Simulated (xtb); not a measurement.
# SiHO2F2 (SMILES [O][Si](O)(F)F): GFN2-xTB (ALPB ether)

What is the bond dissociation energy of SiHO2F2 at GFN2-xTB (ALPB ether)? 

The calculation is run with xtb 6.7.1.

**1. The molecule**

The species is SiHO2F2 (6 atoms), meant as a doublet with charge 0. As SMILES, `[O][Si](O)(F)F`. The coordinates come from a GFN2-xTB relaxation. This is one conformer, not always the lowest. The run starts from this shape.

Bond lengths: O1–Si2 1.568 Å, Si2–O3 1.638 Å, Si2–F4 1.576 Å, Si2–F5 1.585 Å, O3–H6 0.958 Å. Angles: O1–Si2–O3 97.6°, O1–Si2–F4 120.3°, O1–Si2–F5 117.3°, O3–Si2–F4 106.1°, O3–Si2–F5 110.6°, F4–Si2–F5 104.2°, Si2–O3–H6 121.6°.

**2. A geometry optimisation at GFN2-xTB (ALPB ether)**

File input.xyz:

```xyz
6

O      0.53758000    -1.25740000    -0.88238000
Si    -0.24262000     0.00480000    -0.37591000
O      0.22506000    -0.06731000     1.19202000
F     -1.81847000     0.01276000    -0.36336000
F      0.14882000     1.40362000    -1.01009000
H      1.14962000    -0.09647000     1.43971000
```

Launch:

```sh
xtb input.xyz --alpb ether -o --uhf 1 | tee xtb.out
```

What it wrote:

```text
* xtb version 6.7.1
[...]
      * Solvation model:               ALPB
        Solvent                        ether
[...]
        Solvent mass                       7.4120E+01 g/mol
[...]
          :  # basis functions                  27          :
[...]
          :  # electrons                        31          :
[...]
          :  Hamiltonian                  GFN2-xTB          :
[...]
          :  net charge                          0          :
          :  unpaired electrons                  1          :
[...]
   *** convergence criteria satisfied after 13 iterations ***
[...]
   *** GEOMETRY OPTIMIZATION CONVERGED AFTER 7 ITERATIONS ***
[...]
   *** convergence criteria satisfied after 3 iterations ***
[...]
         ::                     SUMMARY                     ::
         :::::::::::::::::::::::::::::::::::::::::::::::::::::
         :: total energy             -19.937567148409 Eh    ::
         :: total w/o Gsasa/hb       -19.932694890603 Eh    ::
         :: gradient norm              0.000628210092 Eh/a0 ::
         :: HOMO-LUMO gap              9.994107815303 eV    ::
         ::.................................................::
         :: SCC energy               -20.017296736735 Eh    ::
         :: -> isotropic ES            0.074474701487 Eh    ::
         :: -> anisotropic ES         -0.001664616483 Eh    ::
         :: -> anisotropic XC         -0.005624951938 Eh    ::
         :: -> dispersion             -0.002870596631 Eh    ::
         :: -> Gsolv                  -0.010033897277 Eh    ::
         ::    -> Gelec               -0.005161639470 Eh    ::
         ::    -> Gsasa               -0.003267492354 Eh    ::
         ::    -> Ghb                 -0.006558203030 Eh    ::
         ::    -> Gshift               0.004953437577 Eh    ::
[...]
        16        1.0002           -0.4983495             -13.5608 (HOMO)
        17                         -0.1310728              -3.5667 (LUMO)
[...]
     #   Z          covCN         q      C6AA      α(0)
     1   8 O        0.771    -0.276    19.395     5.903
     2  14 Si       2.952     0.699   162.400    27.873
     3   8 O        1.575    -0.369    20.300     6.080
     4   9 F        0.705    -0.237    11.637     4.028
     5   9 F        0.705    -0.250    11.773     4.052
     6   1 H        0.806     0.433     0.428     1.028
[...]
     #   Z sym  total        # sym  WBO       # sym  WBO       # sym  WBO
 ---------------------------------------------------------------------------
     1   8 O    1.820 --     2 Si   1.381     3 O    0.337
     2  14 Si   4.607 --     1 O    1.381     4 F    1.088     3 O    1.065
                             5 F    1.063
     3   8 O    2.272 --     2 Si   1.065     6 H    0.795     1 O    0.337
     4   9 F    1.221 --     2 Si   1.088
     5   9 F    1.202 --     2 Si   1.063
     6   1 H    0.813 --     3 O    0.795
 ---------------------------------------------------------------------------
[...]
molecular dipole:
                 x           y           z       tot (Debye)
 q only:        0.941      -0.031       1.043
   full:        0.953       0.090       1.056       3.622
molecular quadrupole (traceless):
[...]
          | TOTAL ENERGY              -19.937567148409 Eh   |
          | GRADIENT NORM               0.000628210092 Eh/α |
          | HOMO-LUMO GAP               9.994107815303 eV   |
           -------------------------------------------------
[...]
```

Standard error:

```text
normal termination of xtb
```

Wall time 0.05 s (1 thread of Intel Xeon 6975P-C (Granite Rapids), shared host).

The path in brief:

```csv
step,energy from the first frame kept (eV)
0,0.0000
1,-0.0040
2,-0.0081
3,-0.0094
4,-0.0106
5,-0.0107
6,-0.0108
```

After the run. Bond lengths: O1–Si2 1.569 Å, Si2–O3 1.626 Å, Si2–F4 1.581 Å, Si2–F5 1.589 Å, O3–H6 0.964 Å. Angles: O1–Si2–O3 99.0°, O1–Si2–F4 119.2°, O1–Si2–F5 117.2°, O3–Si2–F4 106.8°, O3–Si2–F5 111.1°, F4–Si2–F5 103.2°, Si2–O3–H6 126.9°.

**3. The O atom: a single-point energy at GFN2-xTB (ALPB ether)**

File mol.xyz:

```xyz
1

O      0.53758    -1.25740    -0.88238
```

Run the same way, it converges to -3.76490 Eh (log not shown).

**4. SiHOF2: a geometry optimisation at GFN2-xTB (ALPB ether)**

File xcontrol:

```
$chrg 0
$spin 1
$end
```

File start.xyz:

```xyz
5

Si    -0.24262000     0.00480000    -0.37591000
O      0.22506000    -0.06731000     1.19202000
F     -1.81847000     0.01276000    -0.36336000
F      0.14882000     1.40362000    -1.01009000
H      1.14962000    -0.09647000     1.43971000
```

Launch:

```sh
xtb start.xyz --input xcontrol --gfn 2 --alpb ether --opt > run.log
```

What it wrote, cut to the lines that bear on the results:

```text
* xtb version 6.7.1
[...]
      * Solvation model:               ALPB
        Solvent                        ether
[...]
        Solvent mass                       7.4120E+01 g/mol
[...]
          :  # basis functions                  23          :
[...]
          :  # electrons                        25          :
[...]
          :  Hamiltonian                  GFN2-xTB          :
[...]
          :  net charge                          0          :
          :  unpaired electrons                  1          :
[...]
   *** convergence criteria satisfied after 12 iterations ***
[...]
   *** GEOMETRY OPTIMIZATION CONVERGED AFTER 7 ITERATIONS ***
[...]
   *** convergence criteria satisfied after 3 iterations ***
[...]
         ::                     SUMMARY                     ::
         :::::::::::::::::::::::::::::::::::::::::::::::::::::
         :: total energy             -15.867761116515 Eh    ::
         :: total w/o Gsasa/hb       -15.865075606205 Eh    ::
         :: gradient norm              0.000731333335 Eh/a0 ::
         :: HOMO-LUMO gap              4.680013594956 eV    ::
         ::.................................................::
         :: SCC energy               -15.924299492662 Eh    ::
         :: -> isotropic ES            0.059329596500 Eh    ::
         :: -> anisotropic ES         -0.001852988363 Eh    ::
         :: -> anisotropic XC         -0.002688767619 Eh    ::
         :: -> dispersion             -0.001903988854 Eh    ::
         :: -> Gsolv                  -0.007508128376 Eh    ::
         ::    -> Gelec               -0.004822618067 Eh    ::
         ::    -> Gsasa               -0.002201498616 Eh    ::
         ::    -> Ghb                 -0.005437449271 Eh    ::
         ::    -> Gshift               0.004953437577 Eh    ::
[...]
        13        1.0000           -0.3362929              -9.1510 (HOMO)
        14                         -0.1643056              -4.4710 (LUMO)
[...]
molecular dipole:
                 x           y           z       tot (Debye)
 q only:        1.213      -0.761       0.383
   full:        1.250      -0.627       0.488       3.764
molecular quadrupole (traceless):
[...]
          | TOTAL ENERGY              -15.867761116515 Eh   |
          | GRADIENT NORM               0.000731333335 Eh/α |
          | HOMO-LUMO GAP               4.680013594956 eV   |
           -------------------------------------------------
[...]
```

Standard error:

```text
normal termination of xtb
```

It also wrote xtbopt.xyz:

```text
5
 energy: -15.867761116515 gnorm: 0.000731333335 xtb: 6.7.1
Si          -0.22131398858023       -0.03290311124669       -0.38994919051619
O            0.23698571955840       -0.08758566989895        1.14541617473556
F           -1.82139878141190        0.03994759685792       -0.34221302959016
F            0.13387147062075        1.41413886662968       -1.01090442284956
H            1.13426557981298       -0.07619768234196        1.48002046822035
```

Run time: 0.046 s. Hardware: 1 thread of Intel Xeon 6975P-C (Granite Rapids), shared host.

The path in brief:

```csv
step,energy from the first frame kept (eV)
0,0.0000
1,-0.0274
2,-0.0467
3,-0.0478
4,-0.0496
5,-0.0498
6,-0.0499
```

After the run. Bond lengths: Si1–O2 1.603 Å, Si1–F3 1.602 Å, Si1–F4 1.614 Å, O2–H5 0.958 Å. Angles: O2–Si1–F3 105.0°, O2–Si1–F4 109.6°, F3–Si1–F4 101.0°, Si1–O2–H5 127.0°.

**5. Results**

Level: GFN2-xTB (ALPB ether).

| quantity | value |
| --- | --- |
| run 1, GFN2-xTB: total energy at the end | -19.93757 Eh |
| run 1, GFN2-xTB: dipole moment | 3.62 D |
| run 1, GFN2-xTB: HOMO energy (partly filled) | -13.56 eV |
| run 1, GFN2-xTB: LUMO energy | -3.57 eV |
| run 1, GFN2-xTB: dispersion energy | -7.54 kJ/mol |
| run 1, GFN2-xTB: solvent term in the energy | -26.3 kJ/mol |
| run 1, GFN2-xTB: mean polarisability (D4 model) | 49.0 bohr³ |
| O atom: total energy | -3.76490 Eh |
| O atom: dipole moment | 0.00 D |
| O atom: HOMO energy (partly filled) | -15.50 eV |
| O atom: solvent term in the energy | 7.1 kJ/mol |
| O atom: mean polarisability (D4 model) | 5.2 bohr³ |
| SiHOF2: total energy at the end | -15.86776 Eh |
| SiHOF2: dipole moment | 3.76 D |
| SiHOF2: HOMO energy (partly filled) | -9.15 eV |
| SiHOF2: LUMO energy | -4.47 eV |
| SiHOF2: dispersion energy | -5.00 kJ/mol |
| SiHOF2: solvent term in the energy | -19.7 kJ/mol |
| SiHOF2: mean polarisability (D4 model) | 43.8 bohr³ |
| dissociation energy into F2HOSi and O (relaxed fragments, no zero-point term) | 8.297 eV |

What this shows: The method runs without spin polarisation, so open shells lack the exchange term that lowers high spin: such energies come out too high. The dissociation energy into F2HOSi and O (relaxed fragments, no zero-point term) is 8.30 eV (191 kcal/mol). The optimisation (run 1, GFN2-xTB) took 7 steps and changed the energy by -0.011 eV. The optimisation (SiHOF2) took 7 steps and changed the energy by -0.050 eV.
